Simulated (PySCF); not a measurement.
# AsI (triplet): changing the method

What do other methods print for AsI (triplet)?

Program: PySCF 2.14.0. Level of theory: method and basis as typed in the scripts. These are calculated values, not measurements.

8 further runs of the same task are left out: 2 for a known fault of the program, 6 that didn't finish.

## Step 1: The starting structure

AsI (triplet): 2 atoms, charge 0, spin multiplicity 3.

Bond lengths: As1–I2 2.485 Å.

## Step 2: The run that the others are compared with

Input file input.py:

```python
from pyscf import gto, scf
from pyscf.geomopt.geometric_solver import optimize

mol = gto.M(
    atom='As 0 0 0; I 0 0 2.485',
    basis='sbkjc',
    ecp={'As': 'sbkjc', 'I': 'sbkjc'},
    charge=0,
    spin=2,
    symmetry=True,
    verbose=3,
)
mf = scf.ROHF(mol)
mf.kernel()
mol_eq = optimize(mf, maxsteps=30)
print('optimised geometry (angstrom)')
print(mol_eq.tostring('raw'))
print('orbital energies (hartree):', mf.mo_energy[..., max(0, mol.nelec[1]-3):mol.nelec[0]+3].round(4))
```

The run is started by

```console
$ OMP_NUM_THREADS=1 python input.py
```

The log of the run:

```text
converged SCF energy = -17.2664178917194
input.py

Current date and time:

#|     Arguments passed to driver run_optimizer():      |#
logIni                    <dir>
maxiter                   30
----------------------------------------------------------
Custom engine selected.
Bonds will be generated from interatomic distances less than 1.20 times sum of covalent radii
6 internal coordinates being used (instead of 6 Cartesians)
Internal coordinate system (atoms numbered from 1):
Distance 1-2
Translation-X 1-2
Translation-Y 1-2
Translation-Z 1-2
Rotation-A 1-2
Rotation-B 1-2
Rotation-C 1-2
> ===== Optimization Info: ====
> Job type: Energy minimization
> Maximum number of optimization cycles: 30
> Initial / maximum trust radius (Angstrom): 0.100 / 0.300
> Convergence Criteria:
> Will converge when all 5 criteria are reached:
>  |Delta-E| < 1.00e-06
>  RMS-Grad  < 3.00e-04
>  Max-Grad  < 4.50e-04
>  RMS-Disp  < 1.20e-03
>  Max-Disp  < 1.80e-03
> === End Optimization Info ===

Geometry optimization cycle 1
Cartesian coordinates (Angstrom)
 Atom        New coordinates             dX        dY        dZ
  As   0.000000   0.000000   0.000000    0.000000  0.000000  0.000000
   I   0.000000   0.000000   2.485000    0.000000  0.000000  0.000000

WARN: Mole.unit (angstrom) is changed to Bohr

converged SCF energy = -17.2664178917194
--------------- SymAdaptedROHF_Scanner gradients ---------------
         x                y                z
0 As     0.0000000000     0.0000000000     0.0337992626
1 I     0.0000000000     0.0000000000    -0.0337992626
----------------------------------------------
cycle 1: E = -17.2664178917  dE = -17.2664  norm(grad) = 0.0477994
Step    0 : Gradient = 3.380e-02/3.380e-02 (rms/max) Energy = -17.2664178917
Hessian Eigenvalues: 5.00000e-02 5.00000e-02 5.00000e-02 ... 5.00000e-02 5.00000e-02 9.55406e-02

Geometry optimization cycle 2
Cartesian coordinates (Angstrom)
 Atom        New coordinates             dX        dY        dZ
  As   0.000000   0.000000  -0.093603    0.000000  0.000000 -0.093603
   I   0.000000   0.000000   2.578603    0.000000  0.000000  0.093603
converged SCF energy = -17.2702390681043
--------------- SymAdaptedROHF_Scanner gradients ---------------
         x                y                z
0 As     0.0000000000     0.0000000000    -0.0075669376
1 I     0.0000000000     0.0000000000     0.0075669376
----------------------------------------------
cycle 2: E = -17.2702390681  dE = -0.00382118  norm(grad) = 0.0107013
Step    1 : Displace = 9.360e-02/9.360e-02 (rms/max) Trust = 1.000e-01 (=) Grad = 7.567e-03/7.567e-03 (rms/max) E (change) = -17.2702390681 (-3.821e-03) Quality = 0.639
Hessian Eigenvalues: 5.00000e-02 5.00000e-02 5.00000e-02 ... 5.00000e-02 5.00000e-02 1.16930e-01

Geometry optimization cycle 3
Cartesian coordinates (Angstrom)
 Atom        New coordinates             dX        dY        dZ
  As   0.000000   0.000000  -0.076481    0.000000  0.000000  0.017122
   I   0.000000   0.000000   2.561481    0.000000  0.000000 -0.017122
converged SCF energy = -17.2705509447106
--------------- SymAdaptedROHF_Scanner gradients ---------------
         x                y                z
0 As     0.0000000000     0.0000000000    -0.0019508055
1 I     0.0000000000     0.0000000000     0.0019508055
----------------------------------------------
cycle 3: E = -17.2705509447  dE = -0.000311877  norm(grad) = 0.00275886
Step    2 : Displace = 1.712e-02/1.712e-02 (rms/max) Trust = 1.000e-01 (=) Grad = 1.951e-03/1.951e-03 (rms/max) E (change) = -17.2705509447 (-3.119e-04) Quality = 1.274
Hessian Eigenvalues: 5.00000e-02 5.00000e-02 5.00000e-02 ... 5.00000e-02 5.00000e-02 8.67848e-02

Geometry optimization cycle 4
Cartesian coordinates (Angstrom)
 Atom        New coordinates             dX        dY        dZ
  As   0.000000   0.000000  -0.070533    0.000000  0.000000  0.005948
   I   0.000000   0.000000   2.555533    0.000000  0.000000 -0.005948
converged SCF energy = -17.2705710795386
--------------- SymAdaptedROHF_Scanner gradients ---------------
         x                y                z
0 As     0.0000000000     0.0000000000     0.0001750378
1 I     0.0000000000     0.0000000000    -0.0001750378
----------------------------------------------
cycle 4: E = -17.2705710795  dE = -2.01348e-05  norm(grad) = 0.000247541
Step    3 : Displace = 5.948e-03/5.948e-03 (rms/max) Trust = 1.414e-01 (+) Grad = 1.750e-04/1.750e-04 (rms/max) E (change) = -17.2705710795 (-2.013e-05) Quality = 0.918
Hessian Eigenvalues: 5.00000e-02 5.00000e-02 5.00000e-02 ... 5.00000e-02 5.00000e-02 9.45717e-02

Geometry optimization cycle 5
Cartesian coordinates (Angstrom)
 Atom        New coordinates             dX        dY        dZ
  As   0.000000   0.000000  -0.071023    0.000000  0.000000 -0.000490
   I   0.000000   0.000000   2.556023    0.000000  0.000000  0.000490
converged SCF energy = -17.2705712380991
--------------- SymAdaptedROHF_Scanner gradients ---------------
         x                y                z
0 As     0.0000000000     0.0000000000    -0.0000034579
1 I     0.0000000000     0.0000000000     0.0000034579
----------------------------------------------
cycle 5: E = -17.2705712381  dE = -1.5856e-07  norm(grad) = 4.89015e-06
Step    4 : Displace = 4.897e-04/4.897e-04 (rms/max) Trust = 2.000e-01 (+) Grad = 3.458e-06/3.458e-06 (rms/max) E (change) = -17.2705712381 (-1.586e-07) Quality = 0.979
Hessian Eigenvalues: 5.00000e-02 5.00000e-02 5.00000e-02 ... 5.00000e-02 5.00000e-02 9.45717e-02
Converged! =D

    #| If this code has benefited your research, please support us by citing: |#
    #| Wang, L.-P.; Song, C.C. (2016) "Geometry optimization made simple with |#
    #| translation and rotation coordinates", J. Chem, Phys. 144, 214108.     |#
    #|                                     |#
optimised geometry (angstrom)
As          0.00000000        0.00000000       -0.07102281
I           0.00000000        0.00000000        2.55602281
orbital energies (hartree): [-0.4164 -0.3963 -0.3963 -0.1739 -0.1739  0.0408  0.2829  0.2894]
```

Wall time 2.7 s (1 thread of Intel Xeon 6975P-C, shared host); peak memory 0.13 GiB.

It gives: at the starting geometry E(SCF) = -17.266418 Eh, optimised bond 2.627 Å in 5 steps; the optimisation lowers the energy by 0.113 eV.

The triplet is typed in the script; nothing here shows that it is the ground state.

Relaxation path:

```
step  energy from step 1 (hartree)
   1                      0.000000
   2                     -0.003821
   3                     -0.004133
   4                     -0.004153
   5                     -0.004153
```

The bond:

```
  bond  before (Å)  after (Å)  change (Å)
As1–I2       2.485      2.627      +0.142
```

## Step 3: NEVPT2

Run 1 changes step after the SCF: optimize → nevpt2; active space: none → 6 electrons in 8 orbitals.

Input file input.py:

```python
from pyscf import gto, scf, mcscf, mrpt

mol = gto.M(
    atom='As 0 0 0; I 0 0 2.485',
    basis='sbkjc',
    ecp={'As': 'sbkjc', 'I': 'sbkjc'},
    charge=0,
    spin=2,
    symmetry=True,
    verbose=3,
)
mf = scf.ROHF(mol)
mf.kernel()
mc = mcscf.CASSCF(mf, 8, 6)
mc.kernel()
mc.analyze()
mrpt.NEVPT(mc).kernel()
mf.dip_moment()
print('orbital energies (hartree):', mf.mo_energy[..., max(0, mol.nelec[1]-3):mol.nelec[0]+3].round(4))
```

The run is started by

```console
$ OMP_NUM_THREADS=1 python input.py
```

The log of the run:

```text
converged SCF energy = -17.2664178917194
CASSCF energy = -17.2730739744524
CASCI E = -17.2730739744524  E(CI) = -6.28075643328897  S^2 = 2.0000000
Sr    (-1)',   E = -0.00116955305114
Si    (+1)',   E = -0.00956896428774
Sijrs (0)  ,   E = -0.00124309146303
Sijr  (+1) ,   E = -0.00361643891886
Srsi  (-1) ,   E = -0.00099691835575
Srs   (-2) ,   E = -0.00042842785759
Sij   (+2) ,   E = -0.00892736814231
Sir   (0)' ,   E = -0.00492811328645
Nevpt2 Energy = -0.030878875362868
Dipole moment(X, Y, Z, Debye):  0.00000,  0.00000, -1.95182
orbital energies (hartree): [-0.4164 -0.3963 -0.3963 -0.1739 -0.1739  0.0408  0.2829  0.2894]
```

Wall time 1.7 s (1 thread of Intel Xeon 6975P-C, shared host); peak memory 0.13 GiB.

Result: E(SCF) = -17.266418 Eh (no change), E(CAS) − E(SCF) = -0.00666 Eh, NEVPT2 = -0.03088 Eh, μ = 1.95 D (of the SCF density).

The bond length is a typed value, not an optimised one.

## Step 4: RHF

Run 2 changes SCF type: ROHF → RHF.

Changes to input.py since step 2:

```diff
@@ -12,3 +12,3 @@
 )
-mf = scf.ROHF(mol)
+mf = scf.RHF(mol)
 mf.kernel()
```

The run is started by

```console
$ OMP_NUM_THREADS=1 python input.py
```

The log of the run:

```text
converged SCF energy = -17.2664178917194
input.py

Current date and time:

#|     Arguments passed to driver run_optimizer():      |#
logIni                    <dir>
maxiter                   30
----------------------------------------------------------
Custom engine selected.
Bonds will be generated from interatomic distances less than 1.20 times sum of covalent radii
6 internal coordinates being used (instead of 6 Cartesians)
Internal coordinate system (atoms numbered from 1):
Distance 1-2
Translation-X 1-2
Translation-Y 1-2
Translation-Z 1-2
Rotation-A 1-2
Rotation-B 1-2
Rotation-C 1-2
> ===== Optimization Info: ====
> Job type: Energy minimization
> Maximum number of optimization cycles: 30
> Initial / maximum trust radius (Angstrom): 0.100 / 0.300
> Convergence Criteria:
> Will converge when all 5 criteria are reached:
>  |Delta-E| < 1.00e-06
>  RMS-Grad  < 3.00e-04
>  Max-Grad  < 4.50e-04
>  RMS-Disp  < 1.20e-03
>  Max-Disp  < 1.80e-03
> === End Optimization Info ===

Geometry optimization cycle 1
Cartesian coordinates (Angstrom)
 Atom        New coordinates             dX        dY        dZ
  As   0.000000   0.000000   0.000000    0.000000  0.000000  0.000000
   I   0.000000   0.000000   2.485000    0.000000  0.000000  0.000000

WARN: Mole.unit (angstrom) is changed to Bohr

converged SCF energy = -17.2664178917194
--------------- SymAdaptedROHF_Scanner gradients ---------------
         x                y                z
0 As     0.0000000000     0.0000000000     0.0337992626
1 I     0.0000000000     0.0000000000    -0.0337992626
----------------------------------------------
cycle 1: E = -17.2664178917  dE = -17.2664  norm(grad) = 0.0477994
Step    0 : Gradient = 3.380e-02/3.380e-02 (rms/max) Energy = -17.2664178917
Hessian Eigenvalues: 5.00000e-02 5.00000e-02 5.00000e-02 ... 5.00000e-02 5.00000e-02 9.55406e-02

Geometry optimization cycle 2
Cartesian coordinates (Angstrom)
 Atom        New coordinates             dX        dY        dZ
  As   0.000000   0.000000  -0.093603    0.000000  0.000000 -0.093603
   I   0.000000   0.000000   2.578603    0.000000  0.000000  0.093603
converged SCF energy = -17.2702390681043
--------------- SymAdaptedROHF_Scanner gradients ---------------
         x                y                z
0 As     0.0000000000     0.0000000000    -0.0075669376
1 I     0.0000000000     0.0000000000     0.0075669376
----------------------------------------------
cycle 2: E = -17.2702390681  dE = -0.00382118  norm(grad) = 0.0107013
Step    1 : Displace = 9.360e-02/9.360e-02 (rms/max) Trust = 1.000e-01 (=) Grad = 7.567e-03/7.567e-03 (rms/max) E (change) = -17.2702390681 (-3.821e-03) Quality = 0.639
Hessian Eigenvalues: 5.00000e-02 5.00000e-02 5.00000e-02 ... 5.00000e-02 5.00000e-02 1.16930e-01

Geometry optimization cycle 3
Cartesian coordinates (Angstrom)
 Atom        New coordinates             dX        dY        dZ
  As   0.000000   0.000000  -0.076481    0.000000  0.000000  0.017122
   I   0.000000   0.000000   2.561481    0.000000  0.000000 -0.017122
converged SCF energy = -17.2705509447106
--------------- SymAdaptedROHF_Scanner gradients ---------------
         x                y                z
0 As     0.0000000000     0.0000000000    -0.0019508055
1 I     0.0000000000     0.0000000000     0.0019508055
----------------------------------------------
cycle 3: E = -17.2705509447  dE = -0.000311877  norm(grad) = 0.00275886
Step    2 : Displace = 1.712e-02/1.712e-02 (rms/max) Trust = 1.000e-01 (=) Grad = 1.951e-03/1.951e-03 (rms/max) E (change) = -17.2705509447 (-3.119e-04) Quality = 1.274
Hessian Eigenvalues: 5.00000e-02 5.00000e-02 5.00000e-02 ... 5.00000e-02 5.00000e-02 8.67848e-02

Geometry optimization cycle 4
Cartesian coordinates (Angstrom)
 Atom        New coordinates             dX        dY        dZ
  As   0.000000   0.000000  -0.070533    0.000000  0.000000  0.005948
   I   0.000000   0.000000   2.555533    0.000000  0.000000 -0.005948
converged SCF energy = -17.2705710795386
--------------- SymAdaptedROHF_Scanner gradients ---------------
         x                y                z
0 As     0.0000000000     0.0000000000     0.0001750378
1 I     0.0000000000     0.0000000000    -0.0001750378
----------------------------------------------
cycle 4: E = -17.2705710795  dE = -2.01348e-05  norm(grad) = 0.000247541
Step    3 : Displace = 5.948e-03/5.948e-03 (rms/max) Trust = 1.414e-01 (+) Grad = 1.750e-04/1.750e-04 (rms/max) E (change) = -17.2705710795 (-2.013e-05) Quality = 0.918
Hessian Eigenvalues: 5.00000e-02 5.00000e-02 5.00000e-02 ... 5.00000e-02 5.00000e-02 9.45717e-02

Geometry optimization cycle 5
Cartesian coordinates (Angstrom)
 Atom        New coordinates             dX        dY        dZ
  As   0.000000   0.000000  -0.071023    0.000000  0.000000 -0.000490
   I   0.000000   0.000000   2.556023    0.000000  0.000000  0.000490
converged SCF energy = -17.2705712380991
--------------- SymAdaptedROHF_Scanner gradients ---------------
         x                y                z
0 As     0.0000000000     0.0000000000    -0.0000034579
1 I     0.0000000000     0.0000000000     0.0000034579
----------------------------------------------
cycle 5: E = -17.2705712381  dE = -1.5856e-07  norm(grad) = 4.89015e-06
Step    4 : Displace = 4.897e-04/4.897e-04 (rms/max) Trust = 2.000e-01 (+) Grad = 3.458e-06/3.458e-06 (rms/max) E (change) = -17.2705712381 (-1.586e-07) Quality = 0.979
Hessian Eigenvalues: 5.00000e-02 5.00000e-02 5.00000e-02 ... 5.00000e-02 5.00000e-02 9.45717e-02
Converged! =D

    #| If this code has benefited your research, please support us by citing: |#
    #| Wang, L.-P.; Song, C.C. (2016) "Geometry optimization made simple with |#
    #| translation and rotation coordinates", J. Chem, Phys. 144, 214108.     |#
    #|                                     |#
optimised geometry (angstrom)
As          0.00000000        0.00000000       -0.07102281
I           0.00000000        0.00000000        2.55602281
orbital energies (hartree): [-0.4164 -0.3963 -0.3963 -0.1739 -0.1739  0.0408  0.2829  0.2894]
```

Run time: 2 s. Hardware: 1 thread of Intel Xeon 6975P-C, shared host.

Result: at the starting geometry E(SCF) = -17.266418 Eh (no change), optimised bond 2.627 Å in 5 steps; the optimisation lowers the energy by 0.113 eV.

For an open shell PySCF turns the restricted class into the restricted open-shell one, so both scripts run the same method.

Relaxation path:

```
step  energy from step 1 (hartree)
   1                      0.000000
   2                     -0.003821
   3                     -0.004133
   4                     -0.004153
   5                     -0.004153
```

The bond:

```
  bond  before (Å)  after (Å)  change (Å)
As1–I2       2.485      2.627      +0.142
```

(Part 1 of 2 ends here.)
